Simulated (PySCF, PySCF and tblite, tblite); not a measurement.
**C₅H₈N₂: a path driven as rotation about a bond, and NMR exchange**

Aim: the barrier and rate of rotation about a bond in C₅H₈N₂ (`CN(C)/C=C/C#N`), and what it does to NMR lines.

Computed with tblite 0.8.0 (tight binding) and PySCF 2.14.0 (DFT, with response routines of our own); each step states its level. Atoms count from 0 throughout.

## 1. The molecule as given

15 atoms, charge 0, multiplicity 1; geometry from: force field or distance geometry start.

Bonds of the start (Å): C0–H7 1.10, C0–H8 1.09, C0–H9 1.09, C0–N1 1.45, C2–H10 1.11, C2–H11 1.09, C2–H12 1.09, C3–C4 1.35, C3–H13 1.08, C4–C5 1.42, C4–H14 1.07, C5–N6 1.17, N1–C2 1.47, N1–C3 1.40.

## 2. GFN2-xTB relaxation, start minimum

What the job is given:

```
{"job": {"xc": "GFN2-xTB", "basis": "xTB", "kind": "relax"}, "charge": 0, "multiplicity": 1}
C     -1.515900     1.175000    -0.429800
N     -0.605700     0.156400     0.055200
C     -1.148800    -1.205300     0.103300
C      0.766700     0.404800     0.086300
C      1.775700    -0.448200     0.356000
C      3.126400    -0.020800     0.339100
N      4.241200     0.323100     0.331400
H     -2.519000     1.048000    -0.000300
H     -1.183600     2.178900    -0.146700
H     -1.600800     1.125200    -1.515800
H     -2.247200    -1.187600     0.239000
H     -0.946400    -1.728300    -0.835800
H     -0.742900    -1.774500     0.942500
H      1.003800     1.442000    -0.119100
H      1.592100    -1.480700     0.572700
```

On the command line:

```sh
$ OMP_NUM_THREADS=1 python ens_run.py task.json out
```

The driver reads the study from task.json and runs its stages one after another.

The program printed:

```text
step      E/eV     max force
  0    -559.65142    2.064
  1    -559.63232    5.003
  2    -559.70563    0.856
  3    -559.72230    0.673
  4    -559.73839    0.360
  5    -559.76064    0.376
  6    -559.76442    0.208
  7    -559.76931    0.162
  8    -559.77106    0.126
  9    -559.77249    0.107
 10    -559.77413    0.139
 11    -559.77627    0.186
 12    -559.77835    0.143
 13    -559.78009    0.129
 14    -559.78151    0.088
 15    -559.78271    0.099
 16    -559.78354    0.072
 17    -559.78403    0.053
 18    -559.78440    0.056
 19    -559.78482    0.070
 20    -559.78526    0.068
 21    -559.78562    0.047
 22    -559.78592    0.046
 23    -559.78629    0.078
 24    -559.78690    0.115
 25    -559.78769    0.119
 26    -559.78839    0.076
 27    -559.78888    0.059
 28    -559.78936    0.072
 29    -559.78991    0.090
 30    -559.79055    0.094
 31    -559.79118    0.073
 32    -559.79176    0.052
 33    -559.79230    0.069
 34    -559.79276    0.060
 35    -559.79302    0.036
 36    -559.79315    0.022
 37    -559.79322    0.019
 38    -559.79326    0.015
 39    -559.79329    0.014
 40    -559.79333    0.015
 41    -559.79336    0.016
 42    -559.79340    0.018
 43    -559.79346    0.019
 44    -559.79356    0.022
 45    -559.79368    0.025
 46    -559.79383    0.033
 47    -559.79401    0.037
 48    -559.79423    0.036
 49    -559.79448    0.034
 50    -559.79466    0.028
 51    -559.79476    0.026
 52    -559.79484    0.021
 53    -559.79490    0.019
 54    -559.79496    0.019
 55    -559.79500    0.016
 56    -559.79503    0.019
 57    -559.79508    0.017
 58    -559.79518    0.024
 59    -559.79524    0.021
 60    -559.79530    0.018
 61    -559.79535    0.018
 62    -559.79539    0.015
 63    -559.79542    0.014
 64    -559.79545    0.014
 65    -559.79547    0.013
 66    -559.79549    0.014
 67    -559.79551    0.013
 68    -559.79552    0.034
 69    -559.79553    0.012
 70    -559.79556    0.029
 71    -559.79558    0.026
 72    -559.79561    0.015
 73    -559.79563    0.012
 74    -559.79566    0.026
 75    -559.79568    0.024
 76    -559.79569    0.010
 77    -559.79569    0.006
 78    -559.79570    0.010
 79    -559.79570    0.011
 80    -559.79571    0.008
 81    -559.79571    0.003
 82    -559.79571    0.006
 83    -559.79571    0.010
 84    -559.79571    0.009
 85    -559.79572    0.005
 86    -559.79572    0.002
```

The energy fell by 0.144 eV, and the atoms moved 0.15 Å (root mean square).

## 3. Relaxed scan, rotation

What the job is given:

```
{"job": {"xc": "GFN2-xTB", "basis": "xTB", "coordinate": [["t", [4, 3, 1, 0], 0.25], ["t", [4, 3, 1, 2], 0.25], ["t", [13, 3, 1, 0], 0.25], ["t", [13, 3, 1, 2], 0.25]], "kind": "drive"}, "charge": 0, "multiplicity": 1}
C     -1.521920     1.166905    -0.442218
N     -0.600590     0.173634     0.044316
C     -1.086330    -1.182625     0.093573
C      0.724924     0.432532     0.099117
C      1.717472    -0.462385     0.292478
C      3.045579    -0.043661     0.392724
N      4.144711     0.287151     0.470028
H     -2.428200     1.163172     0.167670
H     -1.069110     2.154325    -0.384060
H     -1.805438     0.974294    -1.483552
H     -2.163309    -1.170041     0.251158
H     -0.873695    -1.727682    -0.833223
H     -0.622206    -1.712391     0.925538
H      0.983391     1.479986     0.008725
H      1.550310    -1.525225     0.375815
```

The program printed:

```text
point  coordinate     E/eV
  0     19.600     -559.75931
  1     34.000     -559.65868
  2     48.600     -559.49863
  3     63.800     -559.32497
  4     79.600     -559.19945
  5     95.500     -559.17749
  6    111.400     -559.27867
  7    126.700     -559.44251
  8    141.600     -559.61553
  9    156.000     -559.73546
 10    170.400     -559.78828
 11    184.800     -559.77368
```

The highest point is number 5, 13.4 kcal/mol above the first.

## 4. Nudged elastic band, leg 1

The job, as its differences from that of step 3:

```diff
@@ -1,2 +1,2 @@
-{"job": {"xc": "GFN2-xTB", "basis": "xTB", "coordinate": [["t", [4, 3, 1, 0], 0.25], ["t", [4, 3, 1, 2], 0.25], ["t", [13, 3, 1, 0], 0.25], ["t", [13, 3, 1, 2], 0.25]], "kind": "drive"}, "charge": 0, "multiplicity": 1}
+{"job": {"xc": "GFN2-xTB", "basis": "xTB", "kind": "neb"}, "charge": 0, "multiplicity": 1}
 C     -1.521920     1.166905    -0.442218
```

The program printed:

```text
image   E - E0 / eV
  0       0.0000
  1       0.1241
  2       0.4420
  3       0.6241
  4       0.4111
  5       0.1132
  6       0.0000
```

The highest point is number 3, 14.4 kcal/mol above the first.

## 5. Saddle search, leg 1

What the job is given:

```
{"job": {"xc": "GFN2-xTB", "basis": "xTB", "kind": "saddle"}, "charge": 0, "multiplicity": 1}
C     -1.252160     0.958984    -0.737070
N     -0.768113     0.278550     0.449209
C     -1.220676    -1.099831     0.513995
C      0.635275     0.388683     0.633781
C      1.568556    -0.079747    -0.197022
C      2.941721     0.047605     0.076913
N      4.063178     0.138941     0.300442
H     -2.341341     0.952191    -0.710134
H     -0.908465     1.991970    -0.718957
H     -0.925297     0.492594    -1.678706
H     -2.301250    -1.103629     0.656827
H     -0.984802    -1.676331    -0.393062
H     -0.752254    -1.585353     1.368419
H      0.926249     0.887947     1.552792
H      1.319379    -0.592573    -1.117427
```

The program printed:

```text
step      E/eV     max force
  0    -559.17162   0.0327
  1    -559.17432   0.1315
  2    -559.17339   0.0377
  3    -559.17473   0.0280
  4    -559.17507   0.0338
  5    -559.17512   0.0030
lowest wavenumbers (cm-1): -228.2 103.3 136.6 213.5 214.1 247.0
```

Point group Cs; 1 imaginary mode, 228i cm⁻¹, carried by H13, H14, C4, C3. Steps downhill from it reached both ends.

## 6. Saddle search, other pyramid

What the job is given:

```
{"job": {"xc": "GFN2-xTB", "basis": "xTB", "kind": "saddle"}, "charge": 0, "multiplicity": 1}
C     -1.400529    -0.522967     1.506193
N     -0.770119     0.266961     0.464269
C     -1.418925     1.552388     0.280394
C      0.634105     0.384556     0.643051
C      1.561882    -0.096189    -0.186872
C      2.938751     0.057753     0.052037
N      4.064082     0.178236     0.238407
H     -2.431789    -0.716554     1.212912
H     -0.877785    -1.474157     1.594465
H     -1.404329    -0.028728     2.489166
H     -2.448656     1.375396    -0.028633
H     -1.429041     2.172210     1.189433
H     -0.905736     2.098207    -0.509934
H      0.925821     0.917335     1.542470
H      1.302712    -0.632182    -1.091459
```

The program printed:

```text
step      E/eV     max force
  0    -559.22413   0.5897
  1    -559.26165   0.0957
  2    -559.26226   0.0391
  3    -559.26252   0.0083
  4    -559.26253   0.0024
lowest wavenumbers (cm-1): -155.5 102.8 124.1 211.6 221.6 291.1
```

Point group Cs; 1 imaginary mode, 156i cm⁻¹, carried by H13, C4, H14, C3. Steps downhill from it reached both ends.

## 7. Shieldings, start: PBE0/pcSseg-1

What the job is given:

```
{"job": {"kind": "nmr", "xc": "PBE0", "basis": "pcSseg-1", "pop": false}, "charge": 0, "multiplicity": 1}
C     -1.521920     1.166905    -0.442218
N     -0.600590     0.173634     0.044316
C     -1.086330    -1.182625     0.093573
C      0.724924     0.432532     0.099117
C      1.717472    -0.462385     0.292478
C      3.045579    -0.043661     0.392724
N      4.144711     0.287151     0.470028
H     -2.428200     1.163172     0.167670
H     -1.069110     2.154325    -0.384060
H     -1.805438     0.974294    -1.483552
H     -2.163309    -1.170041     0.251158
H     -0.873695    -1.727682    -0.833223
H     -0.622206    -1.712391     0.925538
H      0.983391     1.479986     0.008725
H      1.550310    -1.525225     0.375815
```

The program printed:

```text
coarse grid: 12520 points
cycle   1  E = -304.3122361619  dE =  9.858e-01  |g| = 4.635e-01  |ddm| = 3.487e+00
cycle   2  E = -304.1728239846  dE =  1.394e-01  |g| = 9.116e-01  |ddm| = 1.450e+00
cycle   3  E = -304.3692142346  dE = -1.964e-01  |g| = 1.285e-01  |ddm| = 9.569e-01
cycle   4  E = -304.3727593100  dE = -3.545e-03  |g| = 5.143e-02  |ddm| = 1.342e-01
cycle   5  E = -304.3731908926  dE = -4.316e-04  |g| = 2.816e-02  |ddm| = 5.708e-02
cycle   6  E = -304.3733754081  dE = -1.845e-04  |g| = 3.331e-03  |ddm| = 2.526e-02
cycle   7  E = -304.3733780902  dE = -2.682e-06  |g| = 1.122e-03  |ddm| = 4.067e-03
final grid: 121000 points
cycle   8  E = -304.4126172129  dE = -3.827e-05  |g| = 7.835e-03  |ddm| = 3.767e-02
cycle   9  E = -304.4126137805  dE =  3.432e-06  |g| = 8.729e-03  |ddm| = 1.387e-02
cycle  10  E = -304.4126321213  dE = -1.834e-05  |g| = 1.828e-03  |ddm| = 7.954e-03
cycle  11  E = -304.4126329022  dE = -7.810e-07  |g| = 2.733e-04  |ddm| = 1.733e-03
cycle  12  E = -304.4126329168  dE = -1.453e-08  |g| = 9.342e-05  |ddm| = 2.509e-04
cycle  13  E = -304.4126329186  dE = -1.864e-09  |g| = 2.837e-05  |ddm| = 9.417e-05
cycle  14  E = -304.4126329188  dE = -2.043e-10  |g| = 7.186e-06  |ddm| = 3.093e-05
converged SCF energy = -304.4126329188

GIAO shielding tensors (ppm)
atom      isotropic    diamagn.    paramagn.     s11        s22        s33       span
  0 C      140.922     245.375    -104.453    109.181    127.345    186.240     77.059
  1 N      173.363     329.962    -156.599    102.318    196.116    221.657    119.338
  2 C      150.394     247.350     -96.956    128.096    137.954    185.131     57.035
  3 C       28.224     252.806    -224.583    -77.026     43.374    118.323    195.350
  4 C      119.506     255.812    -136.306     53.520    136.235    168.763    115.243
  5 C       62.578     257.055    -194.477    -51.127    -50.628    289.488    340.615
  6 N      -38.075     341.065    -379.140   -213.350   -138.997    238.123    451.473
  7 H       28.727      29.284      -0.557     24.603     26.535     35.042     10.440
  8 H       28.775      29.970      -1.195     24.888     27.334     34.103      9.215
  9 H       28.603      29.308      -0.705     24.667     26.045     35.097     10.430
 10 H       29.144      30.076      -0.933     24.701     27.911     34.818     10.117
 11 H       29.153      30.319      -1.166     25.538     26.476     35.446      9.909
 12 H       28.850      30.716      -1.866     24.725     27.411     34.413      9.689
 13 H       24.950      32.613      -7.663     22.306     23.412     29.131      6.825
 14 H       27.971      31.304      -3.333     23.443     28.322     32.149      8.706
```

Wall time 16 s (1 thread of Intel Xeon Platinum 8488C, shared host); peak memory 0.74 GiB.

In short: HOMO -6.23 eV, LUMO -0.34 eV; dipole 7.33 D.

(Continued in part 2 of 2.)
